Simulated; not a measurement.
# Mn3Sn: a trial structure relaxed

Where does Mn3Sn go from the start given, A15 type (Pm-3n, No. 223)?

Computed with an electronic-structure code (DFT r2SCAN, scalar-relativistic, plane waves, PAW, unless a step's input says otherwise).

### Step 1. The structure to begin with

The structure is cubic, space group Pm-3n (No. 223). Conventional cell: a = 4.889 Å, b = 4.889 Å, c = 4.889 Å, α = 90.00°, β = 90.00°, γ = 90.00°. Around Mn (site symmetry -4m2) lie 2 Mn at 2.44 Å and 4 Sn at 2.73 Å. Sn (site symmetry m-3) is surrounded by 12 Mn at 2.73 Å.

As a file:

```xyz
8
Lattice="4.8889 0.0000 0.0000 0.0000 4.8889 0.0000 0.0000 0.0000 4.8889" Properties=species:S:1:pos:R:3 pbc="T T T"
Mn    0.0000    2.4444    1.2222
Mn    0.0000    2.4444    3.6667
Mn    1.2222    0.0000    2.4444
Mn    3.6667    0.0000    2.4444
Mn    2.4444    3.6667    0.0000
Mn    2.4444    1.2222    0.0000
Sn    0.0000    0.0000    0.0000
Sn    2.4444    2.4444    2.4444
```

### Step 2. A first look at the start

File input.yaml:

```yaml
crystal:
  lattice:
    - [4.8888974742, 0.0, 0.0]
    - [0.0, 4.8888974742, 0.0]
    - [0.0, 0.0, 4.8888974742]
  atoms:
    - { symbol: Mn, position: [0.0, 0.5, 0.25], spin: 4.0 }
    - { symbol: Mn, position: [0.0, 0.5, 0.75], spin: 4.0 }
    - { symbol: Mn, position: [0.25, 0.0, 0.5], spin: 4.0 }
    - { symbol: Mn, position: [0.75, 0.0, 0.5], spin: 4.0 }
    - { symbol: Mn, position: [0.5, 0.75, 0.0], spin: 4.0 }
    - { symbol: Mn, position: [0.5, 0.25, 0.0], spin: 4.0 }
    - { symbol: Sn, position: [0.0, 0.0, 0.0] }
    - { symbol: Sn, position: [0.5, 0.5, 0.5] }
basis:
  ecutwfc: 500
kpoints:
  mp_grid: { grid: [4, 4, 4] }
hamiltonian:
  xc: r2scan
scf:
  occupations: { method: gaussian, width: 0.1 }
  lower_state_search: "off"
output:
  forces: true
  stress: true
  eigenvalues: true
  populations: true
magnetization:
  spin_polarized: true
```

Command:

```bash
$ dft run input.yaml --threads 1 --pin off --max-ram 3072MiB --backend cpu --events-out ev --progress --plain --runs-dir out
```

What it wrote, shortened:

```text
[...]
this state was not tested for a lower state beside it, because the mixer in use, unlike msr1, does not test its closes by its own steps (another_mixer; see scf.mixing.algorithm and scf.lower_state_search)
SCF converged after 16 iterations
Magnetization: 21.5407 μB (69.7704 up, 48.2296 down)
Absolute magnetization: 22.6584 μB (∫|ρ↑−ρ↓|, with the PAW one-centre terms)
Spin contamination: 0.6000 ħ² per cell (⟨S²⟩ above its minimum at these occupations)
[...]
Free energy (F): -35500.274973 eV
[...]
E sigma→0 (E₀):  -35500.262493 eV
Entropy (-TS):   -0.024961 eV (-3.120 meV/atom)
Fermi energy:    16.643851 eV
[...]
--- Forces (eV/Å), atoms counted from 1 ---
  atom   1  Mn    -0.00000000     0.00000000    -0.00000000
  atom   2  Mn     0.00000000    -0.00000000    -0.00000000
  atom   3  Mn    -0.00000000    -0.00000000     0.00000000
  atom   4  Mn    -0.00000000     0.00000000    -0.00000000
  atom   5  Mn     0.00000000    -0.00000000     0.00000000
  atom   6  Mn    -0.00000000    -0.00000000    -0.00000000
  atom   7  Sn     0.00000000     0.00000000     0.00000000
  atom   8  Sn     0.00000000    -0.00000000     0.00000000
[...]
--- Stress (GPa, compression-positive) ---
       17.456656      -0.000000       0.000000
        0.000000      17.456656       0.000000
        0.000000       0.000000      17.456656
  P = ⅓ Tr σ = 17.4567 GPa (174.567 kbar)
--- Band table (eV; the first three rows and the last of 20) ---
[...]
--- Löwdin populations: 8 sites ---
  site symbol       q [e]    m [muB]
     0     Mn     14.4845     3.7212
     1     Mn     14.4845     3.7212
     2     Mn     14.4845     3.7212
     3     Mn     14.4845     3.7212
     4     Mn     14.4845     3.7212
     5     Mn     14.4845     3.7212
     6     Sn     14.9190    -0.3161
     7     Sn     14.9190    -0.3161
  spilling = 0.010633 (of n_electrons = 118.000000)
```

Run time: 46 s. Hardware: 1 thread of Arm Neoverse V2, shared host; peak memory 0.72 GiB.

By site:

```tsv
atom	moment in the atom's sphere (μB)	Löwdin electrons
Mn1	3.48	14.48
Mn2	3.48	14.48
Mn3	3.48	14.48
Mn4	3.48	14.48
Mn5	3.48	14.48
Mn6	3.48	14.48
Sn7	-0.13	14.92
Sn8	-0.13	14.92
```

The Löwdin counts miss 1.26 of the 118 electrons, which the atomic orbitals do not span, so they are no charges.

The probe gives pressure 17.5 GPa, largest force 0.00 eV/Å, gap on this mesh none (metal). Stress or forces are large, so a loose relaxation on a coarse mesh comes first.

### Step 3. A loose first relaxation

File input.yaml:

```yaml
crystal:
  lattice:
    - [4.8888974742, 0.0, 0.0]
    - [0.0, 4.8888974742, 0.0]
    - [0.0, 0.0, 4.8888974742]
  atoms:
    - { symbol: Mn, position: [0.0, 0.5, 0.25], spin: 3.83 }
    - { symbol: Mn, position: [0.0, 0.5, 0.75], spin: 3.83 }
    - { symbol: Mn, position: [0.25, 0.0, 0.5], spin: 3.83 }
    - { symbol: Mn, position: [0.75, 0.0, 0.5], spin: 3.83 }
    - { symbol: Mn, position: [0.5, 0.75, 0.0], spin: 3.83 }
    - { symbol: Mn, position: [0.5, 0.25, 0.0], spin: 3.83 }
    - { symbol: Sn, position: [0.0, 0.0, 0.0], spin: -0.14 }
    - { symbol: Sn, position: [0.5, 0.5, 0.5], spin: -0.14 }
basis:
  ecutwfc: 500
kpoints:
  mp_grid: { grid: [4, 4, 4] }
hamiltonian:
  xc: r2scan
scf:
  occupations: { method: gaussian, width: 0.1 }
  lower_state_search: "off"
output:
  forces: true
  stress: true
  eigenvalues: true
  populations: true
magnetization:
  spin_polarized: true
relax:
  adjacent_minimum: "off"
  f_tol: 0.04
  max_steps: 70
  cell: { stress_tol: 0.4 }
```

Command:

```bash
$ dft run input.yaml --threads 1 --pin off --max-ram 3072MiB --backend cpu --events-out ev --progress --plain --runs-dir out
```

What it wrote:

```text
Warning: RAYON_NUM_THREADS=1 ignored (pool sized by the plan → 1); use --threads N
Engine: dft, aarch64-unknown-linux-gnu
Pseudopotentials: kind: paw
Pseudopotential: Mn, paw, valence charge 15, recommended cutoff 500 eV (meta_gga), Mn.paw
Pseudopotential: Sn, paw, valence charge 14, recommended cutoff 500 eV (meta_gga), Sn.paw
Functional definition: r2SCAN
  parameter k0 = 0.174
  parameter k1 = 0.065
  parameter a1 = 4.9479
  exchange = r2scan_x(k0 = k0, k1 = k1, a1 = a1)
  correlation = r2scan_c
Crystal: 8 atoms, lattice volume = 116.851 Å³
Basis set: ecut = 500 eV, 2945 PW (Γ), exchange–correlation on 144×144×144 points (64 copies of the dense FFT grid, shifted against one another)
Bands: 85, of which v1, the nominal top of the filled ones, is band 59 counted from 1 (58 counted from 0)
Symmetry: 48 space group operations
Space group: Pm-3n (ITA 223), of the structure as read, at distance tolerance 4.9e-5 Å
Magnetic group: BNS 223.104 (UNI 1606), of the structure as read, at distance tolerance 4.9e-5 Å
k-points: 10 of 64
Non-local potential: Mn, projectors of the file, l = 0: 3, l = 1: 2, l = 2: 3, l = 3: 1
Non-local potential: Sn, projectors of the file, l = 0: 2, l = 1: 2, l = 2: 2, l = 3: 2
PAW form: soft (Blöchl's): semilocal exchange-correlation on the pseudo side does not see the compensation charge
PAW frozen core: Mn, regenerated for the run's functional (the file was generated under x = pbe(κ = 0.804, μ = 0.2195149727645171), c = pbe(β = 0.06672455060314922))
PAW frozen core: Sn, regenerated for the run's functional (the file was generated under x = pbe(κ = 0.804, μ = 0.2195149727645171), c = pbe(β = 0.06672455060314922))
PAW one-centre angular grid: Mn, 590 points (default); XC on 160 Gauss nodes
PAW one-centre angular grid: Sn, 590 points (default); XC on 249 of its mesh's 2787 points in the sphere
Initial density: superposition of atomic densities (chi_scale 0.1, normalization cell)
Starting moments: Σ|m| = 23.26 μB on 8 of 8 sites
Initial wavefunctions: pseudopotential atomic-orbital guess
Functional: x = r2scan, c = r2scan; τ floored in thin density (d = 2e-4 eV/Å³)
iter 1 solved again at ethr=2.56e-3 eV; its pass at ethr=3.10e-3 eV (dr2=3.03e0 eV) is discarded
SCF iter   1: F=-35498.037985 eV  HF=-35496.771827 eV  |F-HF|=1.27e0  |Δ(HF+E_count)|=         —  Δρ=3.69e-2 (↑2.15e-2 ↓3.69e-2)  dr2=3.03e0  dr2_τ=1.49e-1  dr2_m=4.34e-1  M=21.235 μB ∫|m|=21.690 μB  β_m=0.30  ethr=2.56e-3  ⟨swp⟩=1.9  Hψ=8111  notcnv=0
preconditioner: auto → Kerker (q_TF=auto, 2.733 Å⁻¹)  [metal: Δε(μ)=0.015 eV  Ē_g=13.179 eV  σ=0.100 eV  W_gap=0.08  n_scr=32 (ndim 8)  ℏωp=28.7 eV  f_vac=0.000  D(μ)=5.58/eV (n_scr^D=56)]
spin=Collinear: Kerker preconditioning applied to the charge; magnetization (m = ρ↑ − ρ↓) channel mixes plain (no charge-response kernel on spin).
SCF iter   2: F=-35499.419756 eV  HF=-35498.596721 eV  |F-HF|=8.23e-1  |Δ(HF+E_count)|=    1.82e0  Δρ=2.32e-2 (↑1.56e-2 ↓2.32e-2)  dr2=1.26e0  dr2_τ=2.43e-2  dr2_m=2.24e-1  M=21.184 μB ∫|m|=21.732 μB  β_m=1.00  ethr=2.56e-3  ⟨swp⟩=2.3  Hψ=2433  notcnv=0  κ⁻¹=1.0e0(r=1)
SCF iter   3: F=-35500.142470 eV  HF=-35499.947744 eV  |F-HF|=1.95e-1  |Δ(HF+E_count)|=    1.35e0  Δρ=9.06e-3 (↑7.02e-3 ↓9.06e-3)  dr2=2.70e-1  dr2_τ=1.02e-3  dr2_m=2.00e-2  M=21.130 μB ∫|m|=22.047 μB  β_m=1.00  ethr=1.07e-3  ⟨swp⟩=2.7  Hψ=2977  notcnv=0  defer=132  κ⁻¹=1.2e-2(r=2)
SCF iter   4: F=-35500.246433 eV  HF=-35500.044152 eV  |F-HF|=2.02e-1  |Δ(HF+E_count)|=   9.64e-2  Δρ=4.80e-3 (↑4.80e-3 ↓3.80e-3)  dr2=9.96e-3  dr2_τ=8.21e-4  dr2_m=1.37e-2  M=21.276 μB ∫|m|=22.311 μB  β_m=1.00  ethr=2.28e-4  ⟨swp⟩=2.0  Hψ=2912  notcnv=0  defer=189  κ⁻¹=1.1e-3(r=3)
SCF iter   5: F=-35500.263570 eV  HF=-35500.100765 eV  |F-HF|=1.63e-1  |Δ(HF+E_count)|=   5.66e-2  Δρ=2.15e-3 (↑1.70e-3 ↓2.15e-3)  dr2=8.00e-3  dr2_τ=9.78e-5  dr2_m=4.47e-4  M=21.314 μB ∫|m|=22.387 μB  β_m=1.00  ethr=8.44e-6  ⟨swp⟩=2.0  Hψ=3135  notcnv=0  defer=190  κ⁻¹=7.1e-4(r=4)
SCF iter   6: F=-35500.269440 eV  HF=-35500.184532 eV  |F-HF|=8.49e-2  |Δ(HF+E_count)|=   8.38e-2  Δρ=1.23e-3 (↑7.98e-4 ↓1.23e-3)  dr2=1.59e-3  dr2_τ=3.53e-5  dr2_m=4.24e-4  M=21.365 μB ∫|m|=22.454 μB  β_m=1.20  ethr=6.78e-6  ⟨swp⟩=2.0  Hψ=3031  notcnv=0  defer=190
Mixer restart at iter 6: flushing history
spin-set hold released at iteration 6 (site moments contracting): the magnetisation degrees of freedom join the quasi-Newton model from the next iteration; the mixer history was flushed
SCF iter   7: F=-35500.271881 eV  HF=-35500.222561 eV  |F-HF|=4.93e-2  |Δ(HF+E_count)|=   3.80e-2  Δρ=8.26e-4 (↑5.53e-4 ↓8.26e-4)  dr2=1.14e-3  dr2_τ=1.31e-5  dr2_m=6.73e-5  M=21.401 μB ∫|m|=22.498 μB  β_m=1.20  ethr=1.34e-6  ⟨swp⟩=2.0  Hψ=2742  notcnv=0  defer=190  κ⁻¹=1.0e0(r=1)
SCF iter   8: F=-35500.273969 eV  HF=-35500.262779 eV  |F-HF|=1.12e-2  |Δ(HF+E_count)|=   4.02e-2  Δρ=5.11e-4 (↑4.13e-4 ↓5.11e-4)  dr2=5.48e-4  dr2_τ=3.75e-6  dr2_m=4.18e-5  M=21.450 μB ∫|m|=22.554 μB  β_m=1.20  ethr=9.66e-7  ⟨swp⟩=2.0  Hψ=2813  notcnv=0  defer=190  κ⁻¹=2.9e-1(r=2)
SCF iter   9: F=-35500.274730 eV  HF=-35500.274637 eV  |F-HF|=9.34e-5  |Δ(HF+E_count)|=   1.19e-2  Δρ=2.97e-4 (↑2.97e-4 ↓2.72e-4)  dr2=2.58e-4  dr2_τ=1.32e-6  dr2_m=2.47e-6  M=21.496 μB ∫|m|=22.603 μB  β_m=1.20  ethr=4.64e-7  ⟨swp⟩=2.0  Hψ=2858  notcnv=0  defer=190  κ⁻¹=5.3e-2(r=3)
SCF iter  10: F=-35500.274829 eV  HF=-35500.274541 eV  |F-HF|=2.88e-4  |Δ(HF+E_count)|=   9.61e-5  Δρ=2.27e-4 (↑2.27e-4 ↓2.14e-4)  dr2=1.29e-4  dr2_τ=9.96e-7  dr2_m=9.74e-6  M=21.503 μB ∫|m|=22.609 μB  β_m=1.20  ethr=2.19e-7  ⟨swp⟩=2.0  Hψ=2634  notcnv=0  defer=190  κ⁻¹=1.8e-2(r=4)
SCF iter  11: F=-35500.274972 eV  HF=-35500.274927 eV  |F-HF|=4.56e-5  |Δ(HF+E_count)|=   3.86e-4  Δρ=7.26e-5 (↑6.19e-5 ↓7.26e-5)  dr2=1.02e-5  dr2_τ=1.99e-7  dr2_m=2.53e-7  M=21.537 μB ∫|m|=22.644 μB  β_m=1.20  ethr=1.09e-7  ⟨swp⟩=2.0  Hψ=2772  notcnv=0  defer=190  κ⁻¹=3.3e-3(r=5)
SCF iter  12: F=-35500.274970 eV  HF=-35500.274953 eV  |F-HF|=1.69e-5  |Δ(HF+E_count)|=   2.61e-5  Δρ=5.62e-5 (↑5.45e-5 ↓5.62e-5)  dr2=5.10e-6  dr2_τ=1.41e-7  dr2_m=2.51e-8  M=21.540 μB ∫|m|=22.648 μB  β_m=1.20  ethr=8.67e-9  ⟨swp⟩=2.3  Hψ=2706  notcnv=0  defer=190  κ⁻¹=1.1e-3(r=6)
SCF iter  13: F=-35500.274972 eV  HF=-35500.274967 eV  |F-HF|=5.70e-6  |Δ(HF+E_count)|=   1.37e-5  Δρ=2.59e-5 (↑2.59e-5 ↓2.23e-5)  dr2=1.51e-6  dr2_τ=2.36e-8  dr2_m=3.33e-8  M=21.540 μB ∫|m|=22.647 μB  β_m=1.20  ethr=4.33e-9  ⟨swp⟩=2.0  Hψ=2689  notcnv=0  defer=190  κ⁻¹=2.8e-4(r=7)
SCF iter  14: F=-35500.274973 eV  HF=-35500.274963 eV  |F-HF|=9.33e-6  |Δ(HF+E_count)|=   3.43e-6  Δρ=1.41e-5 (↑1.41e-5 ↓1.37e-5)  dr2=6.32e-7  dr2_τ=8.69e-9  dr2_m=2.58e-8  M=21.540 μB ∫|m|=22.647 μB  β_m=1.20  ethr=1.28e-9  ⟨swp⟩=2.0  Hψ=2340  notcnv=0  defer=190  κ⁻¹=1.4e-4(r=8)
SCF iter  15: F=-35500.274973 eV  HF=-35500.274973 eV  |F-HF|=1.42e-7  |Δ(HF+E_count)|=   9.84e-6  Δρ=5.45e-6 (↑5.11e-6 ↓5.45e-6)  dr2=8.64e-8  dr2_τ=1.01e-9  dr2_m=3.40e-9  M=21.541 μB ∫|m|=22.648 μB  β_m=1.20  ethr=8.47e-11  ⟨swp⟩=9.2  Hψ=8858  notcnv=0  κ⁻¹=8.4e-5(r=8)
SCF iter  16: F=-35500.274973 eV  HF=-35500.274973 eV  |F-HF|=1.27e-7  |Δ(HF+E_count)|=   5.61e-8  Δρ=3.92e-6 (↑3.92e-6 ↓3.83e-6)  dr2=3.66e-8  dr2_τ=1.95e-10  dr2_m=7.25e-10  M=21.541 μB ∫|m|=22.648 μB  β_m=1.20  ethr=7.32e-11  ⟨swp⟩=4.2  Hψ=5411  notcnv=0  κ⁻¹=2.1e-5(r=8)
SCF iter  17: F=-35500.274973 eV  HF=-35500.274973 eV  |F-HF|=2.68e-7  |Δ(HF+E_count)|=   1.37e-7  Δρ=2.29e-6 (↑1.54e-6 ↓2.29e-6)  dr2=6.58e-9  dr2_τ=2.01e-10  dr2_m=4.49e-10  M=21.541 μB ∫|m|=22.648 μB  β_m=1.20  ethr=3.10e-11  ⟨swp⟩=4.5  Hψ=4962  notcnv=0  κ⁻¹=9.2e-6(r=8)
SCF iter  18: F=-35500.274973 eV  HF=-35500.274973 eV  |F-HF|=1.42e-7  |Δ(HF+E_count)|=   1.32e-7  Δρ=1.11e-6 (↑1.05e-6 ↓1.11e-6)  dr2=1.72e-9  dr2_τ=6.70e-11  dr2_m=9.62e-11  M=21.541 μB ∫|m|=22.648 μB  β_m=1.20  ethr=5.58e-12  ⟨swp⟩=4.0  Hψ=4714  notcnv=0  κ⁻¹=7.9e-6(r=8)
SCF iter  19: F=-35500.274973 eV  HF=-35500.274973 eV  |F-HF|=2.82e-9  |Δ(HF+E_count)|=   1.44e-7  Δρ=4.30e-7 (↑4.17e-7 ↓4.30e-7)  dr2=3.85e-10  dr2_τ=6.68e-12  dr2_m=4.21e-11  M=21.541 μB ∫|m|=22.648 μB  ethr=1.46e-12  ⟨swp⟩=3.5  Hψ=4208  notcnv=0
SCF 1 converged in 19 iterations: F = -35500.274973 eV  dr2 = 3.85e-10
relax step   1: F+E_penalty+E_count = -35500.27497324 eV  Δ(F+E_penalty+E_count) = +0.000e0 eV  max|allowed force component| = 1.655e-17 eV/Å  Δτ_max = 0.0000 Å  P = +17.456 GPa  Ω = 116.851 Å³  (19 SCF iters, dr2 threshold 1.00e-7 eV, accepted)
[... 21 lines left out ...]
relax step   2: F+E_penalty+E_count = -35501.21277762 eV  Δ(F+E_penalty+E_count) = -9.378e-1 eV  max|allowed force component| = 1.417e-17 eV/Å  Δτ_max = 0.0000 Å  P = -0.074 GPa  Ω = 134.556 Å³  energy of the carried Pulay correction = -8.641e-3 eV  (12 SCF iters, dr2 threshold 8.00e-7 eV, accepted)
[... 15 lines left out ...]
relax step   3: F+E_penalty+E_count = -35501.22551140 eV  Δ(F+E_penalty+E_count) = -1.273e-2 eV  max|allowed force component| = 1.370e-17 eV/Å  Δτ_max = 0.0000 Å  P = -0.010 GPa  Ω = 134.556 Å³  stress off target by 1.03e-2 GPa  SCF on the basis re-selected at this cell (its energy is not comparable with the rows above)  (9 SCF iters)
basis re-selected at this cell: Δ(F+E_penalty+E_count) = -1.273e-2 eV, ΔP = +0.064 GPa vs the last step (what re-selecting the basis moved, of the pressure what is left beyond the Pulay correction that the steps carried, after the strain that the cell walked since its last selection, with what the two solves' SCF thresholds leave and, on support functions, any second-order correction that the steps lacked; it is no measure of the basis error at this ecutwfc). The dense FFT grid was sized anew with the basis: this SCF ran on 40×40×40 points, the steps before it on 36×36×36, so part of this shift can come from that change (see relax.cell in the input reference). This SCF's stress stands 1.03e-2 GPa from its target on what of the cell is left free (relax.cell.stress_tol is 4.00e-1 GPa) and its largest allowed force component is 1.37e-17 eV/Å (relax.f_tol is 4.00e-2 eV/Å): within both
SCF converged after 9 iterations
Stability not checked: this state was not tested for a lower state beside it, because the mixer in use, unlike msr1, does not test its closes by its own steps (another_mixer; see scf.mixing.algorithm and scf.lower_state_search)
Magnetization: 22.6250 μB (70.3125 up, 47.6875 down)
Absolute magnetization: 24.1726 μB (∫|ρ↑−ρ↓|, with the PAW one-centre terms)
Spin contamination: 0.8031 ħ² per cell (⟨S²⟩ above its minimum at these occupations)
Per-site moments (μB) at R_I (Å): [(3.7308167886418815, 1.0568869810013546), (3.7308167886418837, 1.0568869810013546), (3.730816788641881, 1.0568869810013546), (3.730816788641881, 1.0568869810013546), (3.730816788641881, 1.0568869810013546), (3.730816788641881, 1.0568869810013546), (-0.17277879832628737, 1.1816355670267786), (-0.17277879832628845, 1.1816355670267786)]
Free energy (F): -35501.225511 eV
Harris-Foulkes:  -35501.225511 eV  (|F-HF|=4.44e-10)
Internal energy: -35501.195636 eV  (E = F + TS)
E sigma→0 (E₀):  -35501.210574 eV
Entropy (-TS):   -0.029875 eV (-3.734 meV/atom)
Fermi energy:    14.312962 eV
--- Per-component energies (eV) ---
  E_band       = -1688.284498
  E_kinetic    = 2187.594136
  E_local      = -13270.175407  (includes V_loc(G=0)·N_el)
  E_nonlocal   = 1442.121841
  E_hartree    = 5857.571444
  E_xc         = -1396.768831
  E_vxc        = -1162.689513  (∫ρ·V_xc dr)
  E_paw        = -16220.751156  (= ΣΔE_a)
  E_vpaw       = -2679.073951  (= ΣTr[D̂ρ^β])
  E_aug_tail   = -0.000028  (compensation charges beyond the density's cutoff)
  E_vtau       = 78.796002  (kinetic-family band-sum trace: ∫τ·v_τ [+ j·A + Jᵃ·Aᵃ] dr)
  E_ewald      = -14100.560016
  E_core_change = -0.227619  (= ΣΔE_core)
  E_smearing   = -0.029875  (= −TS)
  E_closure    = 0.000000  (closes the sum)
  Σ components = -35501.225511   (vs F -35501.225511, Δ=0.00e0)
--- Forces (eV/Å), atoms counted from 1 ---
  atom   1  Mn    -0.00000000    -0.00000000     0.00000000
  atom   2  Mn     0.00000000     0.00000000    -0.00000000
  atom   3  Mn     0.00000000     0.00000000     0.00000000
  atom   4  Mn    -0.00000000    -0.00000000    -0.00000000
  atom   5  Mn     0.00000000    -0.00000000    -0.00000000
  atom   6  Mn    -0.00000000     0.00000000     0.00000000
  atom   7  Sn     0.00000000     0.00000000     0.00000000
  atom   8  Sn    -0.00000000    -0.00000000     0.00000000
  max |Σ_I F_I| component: 1.01e-17 eV/Å
--- Stress (GPa, compression-positive) ---
       -0.010305       0.000000      -0.000000
        0.000000      -0.010305      -0.000000
       -0.000000      -0.000000      -0.010305
  P = ⅓ Tr σ = -0.0103 GPa (-0.103 kbar)
--- Band table (eV; the first three rows and the last of 20) ---
  k-point 0 ↑: bands = ["-70.3793", "-70.3730", "-70.3730", "-70.3415", "-70.3415", "-70.3415", "-37.9223", "-37.9223", "-37.9198", "-37.9198", "-37.9198", "-37.9064", "-37.8806", "-37.8806", "-37.8806", "-37.8772", "-37.8772", "-37.8772", "-37.8657", "-37.8657", "-37.8657", "-37.6339", "-37.6339", "-37.6339", "-7.7100", "-7.7100", "-7.7015", "-7.7015", "-7.6952", "-7.6952", "-7.6952", "-7.6802", "-7.6802", "-7.6802", "3.6876", "6.2394", "9.4626", "9.4626", "9.4626", "9.5902", "9.5902", "9.8460", "9.8460", "9.8460", "9.9909", "10.4520", "10.4520", "10.4520", "10.4885", "10.8836", "10.8836", "10.8836", "11.1601", "11.1601", "11.8715", "11.8715", "11.8715", "12.0297", "12.0297", "12.3675", "12.3675", "12.3675", "12.3824", "12.3824", "12.3824", "13.3322", "13.5442", "13.5442", "13.5442", "13.7033", "13.7033", "16.3126", "16.8908", "16.8908", "16.8908", "18.6683", "18.6683", "18.9638", "18.9638", "18.9638", "20.8210", "20.8210", "20.8210", "22.8925", "23.2647"]
[... 3 lines left out ...]
--- Relaxed structure (2 steps of the walk, 2 accepted, 1 SCFs on fresh bases) ---
  F+E_penalty+E_count = -35501.22551140 eV   max|allowed force component| = 1.370e-17 eV/Å   (the final SCF, on the basis selected at the relaxed cell)
  cell:  # Å, volume = 134.5562 Å³
    - [5.124300513945961, 2.0222264416065976e-33, 3.0814879110195774e-33]
    - [2.0222264416065976e-33, 5.124300513945961, 0.0]
    - [3.0814879110195774e-33, 0.0, 5.124300513945961]
  atoms:
    - { symbol: Mn, position: [-9.356063697507112e-35, 0.5, 0.25] }
    - { symbol: Mn, position: [-6.729800203470027e-35, 0.5, 0.75] }
    - { symbol: Mn, position: [0.25, -2.6775577029049985e-35, 0.5] }
    - { symbol: Mn, position: [0.75, -2.3492747661503641e-35, 0.5] }
    - { symbol: Mn, position: [0.5, 0.75, -1.251578696377047e-35] }
    - { symbol: Mn, position: [0.5, 0.25, 2.687816544678582e-35] }
    - { symbol: Sn, position: [6.401517266715394e-35, -3.795771456225479e-36, 5.539774557734476e-36] }
    - { symbol: Sn, position: [0.5, 0.5, 0.5] }
--- Löwdin populations: 8 sites ---
  site symbol       q [e]    m [muB]
     0     Mn     14.4189     3.9405
     1     Mn     14.4189     3.9405
     2     Mn     14.4189     3.9405
     3     Mn     14.4189     3.9405
     4     Mn     14.4189     3.9405
     5     Mn     14.4189     3.9405
     6     Sn     15.0544    -0.3647
     7     Sn     15.0544    -0.3647
  spilling = 0.011677 (of n_electrons = 118.000000)
```

Wall time 2.3 min (1 thread of Arm Neoverse V2, shared host); peak memory 0.83 GiB.

Step by step:

```
step  energy from step 1 (eV/cell)  largest force component (eV/Å)  pressure (GPa)  volume (Å³)
   1                        0.0000                          0.0000           17.46       116.85
   2                       -0.9378                          0.0000           -0.07       134.56
   3                       -0.9505                          0.0000           -0.01       134.56
```

Step 1 is the start. Step 3 repeats the geometry before it on a plane-wave basis chosen anew for that cell, so its energy need not be comparable with the rows above.

|  | before | after | change |
| --- | --- | --- | --- |
| a (Å) | 4.889 | 5.124 | +4.8 % |
| b (Å) | 4.889 | 5.124 | +4.8 % |
| c (Å) | 4.889 | 5.124 | +4.8 % |
| volume (Å³/atom) | 14.61 | 16.82 | +15.2 % |
| shortest distance (Å) | 2.444 | 2.562 | +4.8 % |
| space group (0.01 Å) | Pm-3n | Pm-3n | same |

Forces and stress were held to the start's 48 operations: a distortion of lower symmetry was not tested.

Site by site:

```tsv
atom	moment in the atom's sphere (μB)	Löwdin electrons
Mn1	3.73	14.42
Mn2	3.73	14.42
Mn3	3.73	14.42
Mn4	3.73	14.42
Mn5	3.73	14.42
Mn6	3.73	14.42
Sn7	-0.17	15.05
Sn8	-0.17	15.05
```

The Löwdin counts miss 1.38 of the 118 electrons, which the atomic orbitals do not span, so they are no charges.

[end of part 1 of 2]
